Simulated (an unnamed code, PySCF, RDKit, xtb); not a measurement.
**Si2H4OF: a search for the lowest isomer**

Given the formula Si2H4OF (odd number of electrons) and nothing else, which arrangement of the atoms is the most stable in the gas at 298.15 K, and what are its properties?

The funnel: GFN2-xTB relaxations, single points with a density functional, relaxations at B3LYP/6-31G*, harmonic vibrations, and a last energy at a higher level. All values are calculated.

6 further runs of the same task are left out: 6 set aside as unsound or not needed.

## 1. Drawing up candidates

All bonding patterns within simple valence rules are listed by program: one Lewis structure each, at most two rings and one unusual centre or charged pair. O–O, O–halogen and N–halogen bonds and N–N–N chains are not drawn. That gives 11 candidates.

```
label                SMILES     spin
 c101         O[SiH2][SiH]F  doublet
 c218    F[SiH][OH+][SiH2-]  doublet
 c464      O[Si@H](F)[SiH2]  doublet
 c581      [O][SiH2][SiH2]F  doublet
 c612  [OH2+][Si-](F)[SiH2]  doublet
 c634        F[SiH2]O[SiH2]  doublet
 c671        O[Si](F)[SiH3]  doublet
 c721    [O][Si@H](F)[SiH3]  doublet
 c728         O[SiH][SiH2]F  doublet
 c744         F[SiH]O[SiH3]  doublet
 c912    [OH2+][SiH-][SiH]F  doublet
```

Candidates are built by distance geometry, with a force field where one applies, in up to four conformers (letters a to d). 16 starts with atoms placed at random are added, to find patterns that the rules miss.

## 2. Cheap relaxation of all starts

All 45 starts are relaxed the same way. One of them, c949 (atoms placed at random), in full:

Contents of start.xyz:

```xyz
8
c949
F     -1.098100    -2.144860     0.024760
O      0.267700     0.252110     0.994870
Si    -0.294440    -0.333870    -1.008910
Si    -0.393910    -1.168690     1.756040
H      1.553020     0.429100    -0.629130
H      0.392090    -0.307920    -2.285320
H      1.222120     0.918170     1.301480
H      0.203900     0.844340    -0.578110
```

On the command line:

```console
$ xtb start.xyz --gfn 2 --opt --uhf 1
```

The log of the run (excerpt; [...] marks lines left out):

```text
* xtb version 6.7.1
[...]
          :  # basis functions                  32          :
[...]
          :  # electrons                        25          :
[...]
          :  Hamiltonian                  GFN2-xTB          :
[...]
          :  net charge                          0          :
          :  unpaired electrons                  1          :
[...]
   *** convergence criteria satisfied after 18 iterations ***
[...]
   *** GEOMETRY OPTIMIZATION CONVERGED AFTER 26 ITERATIONS ***
[...]
   *** convergence criteria satisfied after 3 iterations ***
[...]
         ::                     SUMMARY                     ::
         :::::::::::::::::::::::::::::::::::::::::::::::::::::
         :: total energy             -14.293031481207 Eh    ::
         :: gradient norm              0.000500662916 Eh/a0 ::
         :: HOMO-LUMO gap              0.350481571338 eV    ::
         ::.................................................::
         :: SCC energy               -14.362876786600 Eh    ::
         :: -> isotropic ES            0.043424089538 Eh    ::
         :: -> anisotropic ES          0.001138893035 Eh    ::
         :: -> anisotropic XC         -0.003810541494 Eh    ::
         :: -> dispersion             -0.005003442560 Eh    ::
         :: repulsion energy           0.069845305393 Eh    ::
         :: add. restraining           0.000000000000 Eh    ::
         :: total charge               0.000000000000 e     ::
         :::::::::::::::::::::::::::::::::::::::::::::::::::::
[...]
        13        0.9989           -0.2486674              -6.7666 (HOMO)
        14        0.0011           -0.2357875              -6.4161 (LUMO)
[...]
     #   Z          covCN         q      C6AA      α(0)
     1   9 F        0.705    -0.289    12.211     4.126
     2   8 O        1.590    -0.456    22.006     6.331
     3  14 Si       2.776     0.323   182.464    29.659
     4  14 Si       1.476     0.472   188.336    29.309
     5   1 H        0.920    -0.116     6.160     3.882
     6   1 H        0.921    -0.109     5.892     3.796
     7   1 H        0.808     0.280     0.783     1.390
     8   1 H        0.921    -0.105     5.740     3.747
[...]
     #   Z sym  total        # sym  WBO       # sym  WBO       # sym  WBO
 ---------------------------------------------------------------------------
     1   9 F    1.177 --     4 Si   1.138
     2   8 O    2.237 --     4 Si   1.203     7 H    0.903
     3  14 Si   2.892 --     6 H    0.891     8 H    0.891     5 H    0.890
                             4 Si   0.122
     4  14 Si   2.479 --     2 O    1.203     1 F    1.138     3 Si   0.122
     5   1 H    0.986 --     3 Si   0.890
     6   1 H    0.988 --     3 Si   0.891
     7   1 H    0.922 --     2 O    0.903
     8   1 H    0.989 --     3 Si   0.891
 ---------------------------------------------------------------------------
[...]
molecular dipole:
                 x           y           z       tot (Debye)
 q only:        0.535       0.071       1.287
   full:        0.557       0.598       0.710       2.751
molecular quadrupole (traceless):
[...]
          | TOTAL ENERGY              -14.293031481207 Eh   |
          | GRADIENT NORM               0.000500662916 Eh/α |
          | HOMO-LUMO GAP               0.350481571338 eV   |
           -------------------------------------------------
[...]
```

## 3. The minima found

45 of the 45 relaxations converged; 11 ended on a minimum already found. 34 distinct structures remain, the lowest 22 here:

```csv
label,start,SMILES after,spin,energy (kcal/mol),note
c634c,drawn and random,F[SiH2]O[SiH2],doublet,0.0,
c634a,drawn,F[SiH2]O[SiH2],doublet,0.1,
c744c,drawn,F[SiH]O[SiH3],doublet,4.4,
c581a,drawn,[O][SiH2][SiH2][F] ‡,doublet,31.0,
c721b,drawn,[O][SiH]([F])[SiH3] ‡,doublet,31.1,
c056,random,[O][SiH]([F])[SiH3] ‡,doublet,31.4,
c581b,drawn,[O][SiH2][SiH2][F] ‡,doublet,31.8,
c101b,drawn,O[SiH2][SiH]F,doublet,37.7,
c728c,drawn,O[SiH][SiH2]F,doublet,37.9,
c464b,drawn,O[Si@H](F)[SiH2],doublet,38.4,
c728b,drawn,O[SiH][SiH2]F,doublet,39.8,
c101c,drawn,O[SiH2][SiH]F,doublet,40.4,
c544,random,O[SiH2][SiH]F,doublet,40.5,
c671a,drawn,O[Si](F)[SiH3],doublet,40.5,
c912c,drawn,[H][H].[O][SiH][SiH][F] ‡,doublet,56.2,fell apart
c378,random,F[SiH3].O[Si],doublet,59.1,fell apart
c255,random,[OH][SiH2]([F])[SiH] ‡,doublet,64.4,
c401,random,F[SiH]O[SiH].[H][H],doublet,64.4,fell apart
c120,random,[OH][SiH2]([F])[SiH] ‡,doublet,64.6,
c868,random,F[SiH]O[SiH].[H][H],doublet,65.8,fell apart
c049,random,F.[Si]O[SiH3],doublet,66.7,fell apart
c996,random,[H][H].[O][SiH2][Si][F] ‡,doublet,71.8,fell apart
```

‡ marks the bonded skeleton alone, with all bonds drawn single: no Lewis structure was assigned that passes a check against the bond lengths.

GFN2-xTB has no spin polarisation, so it can't rank spin states and is rough for open shells.

## 4. Screening with a density functional

A choice of the minima (the low ones first, few conformers of a pattern, up to a cap) and the lowest that fell apart get a single point at r2SCAN-D4/def2-SVP on the tight-binding geometry, and one at HF/STO-3G for comparison. The first, c634c:

Contents of input.yaml:

```yaml
crystal:
  periodic: [false, false, false]
  atoms:
    - {symbol: F, position_ang: [-0.684607, 2.787938, 1.996072]}
    - {symbol: O, position_ang: [0.152410, 0.387865, 1.522587]}
    - {symbol: Si, position_ang: [-0.818094, 1.545613, 0.987204]}
    - {symbol: Si, position_ang: [0.895973, -0.668408, 2.521248]}
    - {symbol: H, position_ang: [-0.292291, 1.982193, -0.289685]}
    - {symbol: H, position_ang: [-2.201287, 1.117519, 1.077847]}
    - {symbol: H, position_ang: [0.119980, -1.897201, 2.441641]}
    - {symbol: H, position_ang: [1.022427, -0.058938, 3.835622]}
basis:
  gaussian:
    orbitals: def2-SVP
scf:
  lower_state_search: "off"
output: {orbitals: {seedname: orbitals}}
hamiltonian:
  xc: r2scan
  dispersion: d4
magnetization:
  spin_polarized: true
  initial_magnetization: 1
```

On the command line:

```console
$ dft run input.yaml --threads 1 --pin off --max-ram 2610MiB --events-out events.jsonl --progress --plain --runs-dir runs
```

The log of the run (excerpt; [...] marks lines left out):

```text
Warning: RAYON_NUM_THREADS=1 ignored (pool sized by the plan → 1); use --threads N
Functional definition: r2SCAN
  name "r2SCAN"
[...]
915 factors; their error is unknown
[...]
mean field -20573.90630563 eV, -756.0771112373 hartree, gradient 3.2e-6 eV, S^2 0.752327; 0 other end points of the search recorded, 0 dependent functions left out
reference -20573.90631726 eV, -756.0771116648 hartree; 25, 24 occupied and 59, 60 virtual orbitals, 915 factors
Total energy: -20573.94561853 eV, -756.0785559599 hartree
Checks for a lower state left out: stability, starts, cluster_reference, orbital_swaps, neighbouring_geometries, increment
```

Wall time 2.1 s (1 thread of Intel Xeon 6975P-C (Granite Rapids), shared host).

Relative energies in kcal/mol, each column from its lowest structure that stays in one piece:

| label | SMILES | spin | GFN2-xTB | HF/STO-3G | r2SCAN-D4/def2-SVP |
| --- | --- | --- | --- | --- | --- |
| c634c | F[SiH2]O[SiH2] | doublet | 0.0 | 3.2 | 0.0 |
| c634a | F[SiH2]O[SiH2] | doublet | 0.1 | 3.4 | 0.3 |
| c744c | F[SiH]O[SiH3] | doublet | 4.4 | 0.0 | 2.5 |
| c581a | [O][SiH2][SiH2][F] ‡ | doublet | 31.0 | 32.6 | 55.4 |
| c912c | [H][H].[O][SiH][SiH][F] ‡ | doublet | 56.2 | 91.3 | 78.5 |

‡ marks the bonded skeleton alone, with all bonds drawn single: no Lewis structure was assigned that passes a check against the bond lengths.

## 5. Relaxing the best candidates

3 candidates are relaxed at B3LYP/6-31G* (chosen among the lowest in one piece). The first, c634c:

input.yaml, as its differences from that of step 4:

```diff
@@ -13,9 +13,3 @@
   gaussian:
-    orbitals: def2-SVP
-scf:
-  lower_state_search: "off"
-output: {orbitals: {seedname: orbitals}}
-hamiltonian:
-  xc: r2scan
-  dispersion: d4
+    orbitals: 6-31G_st_-spherical.json
 magnetization:
@@ -23 +17,5 @@
   initial_magnetization: 1
+hamiltonian:
+  xc: {name: B3LYP}
+relax:
+  f_tol: 0.003
```

The basis set 6-31G* is read from a file made from the Basis Set Exchange's data (not shown).

On the command line:

```console
$ dft run input.yaml --threads 1 --pin off --max-ram 2610MiB --events-out events.jsonl --progress --plain --runs-dir runs
```

The log of the run (excerpt; [...] marks lines left out):

```text
Warning: RAYON_NUM_THREADS=1 ignored (pool sized by the plan → 1); use --threads N
[...]
Functional definition: B3LYP
  name "B3LYP"
[...]
758 factors; integrals over basis functions are off by at most 6.8e-4 eV
[...]
mean field -20586.15419933 eV, -756.5272130289 hartree, gradient 2.4e-5 eV, S^2 0.751017; 0 other end points of the search recorded, 0 dependent functions left out
[...]
reference -20586.15445331 eV, -756.5272223623 hartree; 25, 24 occupied and 47, 48 virtual orbitals, 758 factors
relax step   1: F+E_penalty+E_count = -20586.15419933 eV  Δ(F+E_penalty+E_count) = +0.000e0 eV  max|allowed force component| = 8.213e-1 eV/Å  Δτ_max = 0.0000 Å  (27 SCF iters, accepted)
[...]
relax step   6: F+E_penalty+E_count = -20586.31096312 eV  Δ(F+E_penalty+E_count) = -7.887e-3 eV  max|allowed force component| = 3.311e-2 eV/Å  Δτ_max = 0.1501 Å  (30 SCF iters, accepted)
[...]
reference -20586.32280606 eV, -756.5334092119 hartree; 25, 24 occupied and 47, 48 virtual orbitals, 758 factors
Total energy: -20586.32280606 eV, -756.5334092119 hartree
Atom 0 at    -0.618448     2.897398     1.941080 Å, force    -0.000016     0.000505     0.000074 eV/Å
Atom 1 at    -0.350077     0.255174     1.787020 Å, force    -0.001702     0.001672    -0.000977 eV/Å
Atom 2 at    -0.892178     1.601301     1.026171 Å, force     0.000811    -0.001783     0.000772 eV/Å
Atom 3 at     0.910283    -0.600957     2.456544 Å, force     0.000943    -0.001522     0.001167 eV/Å
Atom 4 at    -0.164405     1.790615    -0.250348 Å, force    -0.000113     0.000162    -0.000028 eV/Å
Atom 5 at    -2.351887     1.464679     0.836936 Å, force    -0.000161     0.000147    -0.000274 eV/Å
Atom 6 at     0.541282    -2.047289     2.424496 Å, force     0.000265     0.001002    -0.000020 eV/Å
Atom 7 at     1.119940    -0.164340     3.870637 Å, force    -0.000027    -0.000183    -0.000713 eV/Å
Dipole moment:     0.046915    -0.171323    -0.135139 e Å
```

Wall time 56 s (1 thread of Intel Xeon 6975P-C (Granite Rapids), shared host).

Energy change by step (eV): 0.0000, -0.1305, -0.1428, -0.1456, -0.1489, -0.1568, -0.1576, -0.1623, -0.1634, -0.1639, -0.1655, -0.1643, -0.1673, -0.1679, -0.1683, -0.1683, -0.1683, -0.1683, -0.1683, -0.1683, -0.1684, -0.1684.

After the run. Bond lengths: F1–Si3 1.610 Å, O2–Si3 1.639 Å, O2–Si4 1.664 Å, Si3–H5 1.482 Å, Si3–H6 1.478 Å, Si4–H7 1.493 Å, Si4–H8 1.495 Å. Angles: F1–Si3–O2 110.0°, Si3–O2–Si4 149.3°, F1–Si3–H5 107.7°, F1–Si3–H6 108.4°, O2–Si3–H5 110.0°, O2–Si3–H6 108.1°, O2–Si4–H7 107.6°, O2–Si4–H8 109.7°, H5–Si3–H6 112.7°, H7–Si4–H8 109.8°.

## 6. The relaxed candidates

```
label     spin  r2SCAN-D4/def2-SVP (kcal/mol)  B3LYP/6-31G*, relaxed (kcal/mol)     time                   note
c634a  doublet                            0.3                               0.0  2.3 min  same minimum as c634c
c634c  doublet                            0.0                               0.0     56 s                       
c744c  doublet                            2.5                               2.6     85 s
```

c634a: Bond lengths: F1–Si3 1.610 Å, O2–Si3 1.639 Å, O2–Si4 1.664 Å, Si3–H5 1.482 Å, Si3–H6 1.478 Å, Si4–H7 1.493 Å, Si4–H8 1.495 Å. Angles: F1–Si3–O2 110.0°, Si3–O2–Si4 149.3°, F1–Si3–H5 107.6°, F1–Si3–H6 108.4°, O2–Si3–H5 110.0°, O2–Si3–H6 108.1°, O2–Si4–H7 107.6°, O2–Si4–H8 109.7°, H5–Si3–H6 112.7°, H7–Si4–H8 109.7°.

c634c: Bond lengths: F1–Si3 1.610 Å, O2–Si3 1.639 Å, O2–Si4 1.664 Å, Si3–H5 1.482 Å, Si3–H6 1.478 Å, Si4–H7 1.493 Å, Si4–H8 1.495 Å. Angles: F1–Si3–O2 110.0°, Si3–O2–Si4 149.3°, F1–Si3–H5 107.7°, F1–Si3–H6 108.4°, O2–Si3–H5 110.0°, O2–Si3–H6 108.1°, O2–Si4–H7 107.6°, O2–Si4–H8 109.7°, H5–Si3–H6 112.7°, H7–Si4–H8 109.8°.

c744c: Bond lengths: F1–Si3 1.619 Å, O2–Si3 1.645 Å, O2–Si4 1.663 Å, Si3–H5 1.499 Å, Si4–H6 1.483 Å, Si4–H7 1.485 Å, Si4–H8 1.487 Å. Angles: F1–Si3–O2 109.3°, Si3–O2–Si4 147.3°, F1–Si3–H5 107.8°, O2–Si3–H5 106.8°, O2–Si4–H6 108.1°, O2–Si4–H7 110.0°, O2–Si4–H8 110.6°, H6–Si4–H7 109.6°, H6–Si4–H8 109.4°, H7–Si4–H8 109.1°.

## 7. Vibrations and thermal terms

The lowest few in one piece go on as finalists. Harmonic vibrations at B3LYP/6-31G* test each finalist and give the zero-point energy and the thermal terms. The first, c634c:

Contents of input.yaml:

```yaml
basis:
  gaussian:
    orbitals: 6-31G_st_-spherical.json
crystal:
  periodic: [false, false, false]
  atoms:
    - {symbol: F, position_ang: [-0.618448, 2.897398, 1.941080]}
    - {symbol: O, position_ang: [-0.350077, 0.255174, 1.787020]}
    - {symbol: Si, position_ang: [-0.892178, 1.601301, 1.026171]}
    - {symbol: Si, position_ang: [0.910283, -0.600957, 2.456544]}
    - {symbol: H, position_ang: [-0.164405, 1.790615, -0.250348]}
    - {symbol: H, position_ang: [-2.351887, 1.464679, 0.836936]}
    - {symbol: H, position_ang: [0.541282, -2.047289, 2.424496]}
    - {symbol: H, position_ang: [1.119940, -0.164340, 3.870637]}
total_charge: 0
hamiltonian:
  xc: {name: B3LYP}
phonons: {}
scf:
  lower_state_search: "off"
magnetization:
  spin_polarized: true
  initial_magnetization: 1
```

The basis set 6-31G* is read from a file made from the Basis Set Exchange's data (not shown).

On the command line:

```console
$ dft run input.yaml --threads 1 --pin off --max-ram 2610MiB --events-out events.jsonl --progress --plain --runs-dir runs
```

The log of the run (excerpt; [...] marks lines left out):

```text
Warning: RAYON_NUM_THREADS=1 ignored (pool sized by the plan → 1); use --threads N
[... 2 set-up lines as earlier in the session ...]
[...]
754 factors; integrals over basis functions are off by at most 6.3e-4 eV
[...]
mean field -20586.32255292 eV, -756.5333999094 hartree, gradient 6.9e-6 eV, S^2 0.751076; 0 other end points of the search recorded, 0 dependent functions left out
[...]
reference -20586.32280805 eV, -756.5334092849 hartree; 25, 24 occupied and 47, 48 virtual orbitals, 754 factors
[...]
754 factors; integrals over basis functions are off by at most 6.3e-4 eV
mean field -20586.32254213 eV, -756.5333995126 hartree, gradient 1.2e-6 eV, S^2 0.751076; 0 other end points of the search recorded, 0 dependent functions left out
[...]
reference -20586.32279727 eV, -756.5334088889 hartree; 25, 24 occupied and 47, 48 virtual orbitals, 754 factors
[...]
754 factors; integrals over basis functions are off by at most 6.3e-4 eV
[...]
Atom 1 at    -0.350077     0.255174     1.787020 Å, force    -0.001620     0.001660    -0.001107 eV/Å
Atom 2 at    -0.892178     1.601301     1.026171 Å, force     0.000751    -0.001874     0.000800 eV/Å
Atom 3 at     0.910283    -0.600957     2.456544 Å, force     0.000897    -0.001539     0.001197 eV/Å
Atom 4 at    -0.164405     1.790615    -0.250348 Å, force    -0.000128     0.000169    -0.000003 eV/Å
Atom 5 at    -2.351887     1.464679     0.836936 Å, force    -0.000150     0.000160    -0.000261 eV/Å
Atom 6 at     0.541282    -2.047289     2.424496 Å, force     0.000270     0.001003    -0.000021 eV/Å
Atom 7 at     1.119940    -0.164340     3.870637 Å, force    -0.000029    -0.000166    -0.000686 eV/Å
Dipole moment:     0.046920    -0.171323    -0.135139 e Å
Vibrations: 40.12 55.10 78.31 317.82 581.67 711.85 716.40 756.40 798.55 886.39 934.09 987.61 1007.57 1114.71 2180.27 2220.70 2289.76 2309.54 cm⁻¹, zero-point energy 1.115042 eV
Checks for a lower state left out: stability, starts, cluster_reference, orbital_swaps, neighbouring_geometries, increment
```

Wall time 72 s (1 thread of Intel Xeon 6975P-C (Granite Rapids), shared host).

## 8. Thermal terms of the finalists

At 298.15 K and 1 atm, ideal gas, rigid rotor and harmonic oscillator:

```
label          SMILES     spin  point group  lowest mode (cm⁻¹)  zero-point (kcal/mol)  G − E (kcal/mol)
c634c  F[SiH2]O[SiH2]  doublet           C1                  40                   25.7               4.8
c744c   F[SiH]O[SiH3]  doublet           C1                  31                   25.6               4.6
```

Chiral structures get −RT ln 2 for their mirror image.

## 9. Energies at the top level

Each finalist gets a single point at CCSD(T)/def2-SVP + MP2/def2-TZVPP - MP2/def2-SVP.

c634c, CCSD(T)/def2-SVP:

input.yaml, as its differences from that of step 7:

```diff
@@ -1,4 +1 @@
-basis:
-  gaussian:
-    orbitals: 6-31G_st_-spherical.json
 crystal:
@@ -14,8 +11,5 @@
     - {symbol: H, position_ang: [1.119940, -0.164340, 3.870637]}
-total_charge: 0
-hamiltonian:
-  xc: {name: B3LYP}
-phonons: {}
-scf:
-  lower_state_search: "off"
+basis:
+  gaussian:
+    orbitals: def2-SVP
 magnetization:
@@ -23 +17,6 @@
   initial_magnetization: 1
+correlation:
+  method: ccsd_t
+  frozen_orbitals: {H: 0, O: 1, F: 1, Si: 5}
+scf:
+  omitted_lower_state_checks: [cluster_reference]
```

On the command line:

```console
$ dft run input.yaml --threads 1 --pin off --max-ram 2610MiB --events-out events.jsonl --progress --plain --runs-dir runs
```

The log of the run (excerpt; [...] marks lines left out):

```text
Warning: RAYON_NUM_THREADS=1 ignored (pool sized by the plan → 1); use --threads N
Functional definition: HF
  name "HF"
[...]
792 factors; integrals over basis functions are off by at most 1.1e-3 eV
[...]
mean field -20524.93461078 eV, -754.2774346457 hartree, gradient 2.5e-6 eV, S^2 0.752706; 0 other end points of the search recorded, 0 dependent functions left out
12 core orbitals not correlated: weight in the atoms' cores, before any rotation towards them, 1.000 or more for the frozen orbitals, at most 0.000 for the correlated occupied ones
reference -20524.93461078 eV, -754.2774346457 hartree; 13, 12 occupied and 59, 60 virtual orbitals, 792 factors
second order -14.78224324 eV of doubles, -0.00000000 eV of singles
cycle   1  -15.23671559 eV  change   -4.5e-1 eV  update   9.8e-2
[...]
cycle  10  -15.77038062 eV  change    3.6e-6 eV  update   1.2e-5
perturbative correction -0.30028186 eV, -0.0110351547 hartree
Total energy: -20541.00527325 eV, -754.8680205985 hartree
Checks for a lower state left out: cluster_reference
```

Run time: 9.3 s. Hardware: 1 thread of Intel Xeon 6975P-C (Granite Rapids), shared host.

## 10. c634c at MP2/def2-TZVPP

input.yaml, as its differences from that of step 9:

```diff
@@ -1 +1,3 @@
+basis:
+  gaussian: {orbitals: def2-TZVPP}
 crystal:
@@ -11,12 +13,3 @@
     - {symbol: H, position_ang: [1.119940, -0.164340, 3.870637]}
-basis:
-  gaussian:
-    orbitals: def2-SVP
-magnetization:
-  spin_polarized: true
-  initial_magnetization: 1
-correlation:
-  method: ccsd_t
-  frozen_orbitals: {H: 0, O: 1, F: 1, Si: 5}
-scf:
-  omitted_lower_state_checks: [cluster_reference]
+magnetization: {spin_polarized: true, initial_magnetization: 1}
+correlation: {method: mp2, frozen_orbitals: {H: 0, O: 1, F: 1, Si: 5}}
```

On the command line:

```console
$ dft run input.yaml --threads 1 --pin off --max-ram 2610MiB --events-out events.jsonl --progress --plain --runs-dir runs
```

The log of the run:

```text
Warning: RAYON_NUM_THREADS=1 ignored (pool sized by the plan → 1); use --threads N
[... 2 set-up lines as earlier in the session ...]
  exchange = exact_x
  correlation = 0
1195 factors; integrals over basis functions are off by at most 1.1e-3 eV
mean field evaluation 1: about -20533.2737 eV, gradient 3.0e1 eV
mean field evaluation 2: about -20533.2785 eV, gradient 3.0e1 eV
mean field evaluation 4: about -20537.0021 eV, gradient 2.7e0 eV
mean field evaluation 8: about -20537.0879 eV, gradient 1.6e-1 eV
mean field -20537.08846834 eV, -754.7240806728 hartree, gradient 7.5e-6 eV, S^2 0.753998; 0 other end points of the search recorded, 0 dependent functions left out
12 core orbitals not correlated: weight in the atoms' cores, before any rotation towards them, 1.000 or more for the frozen orbitals, at most 0.000 for the correlated occupied ones
reference -20537.08846834 eV, -754.7240806728 hartree; 13, 12 occupied and 177, 178 virtual orbitals, 1195 factors
second order -19.20120874 eV of doubles, -0.00000000 eV of singles
Total energy: -20556.28967708 eV, -755.4297120790 hartree
```

Wall time 5.1 s (1 thread of Intel Xeon 6975P-C (Granite Rapids), shared host).

(Part 1 of 2 ends here.)
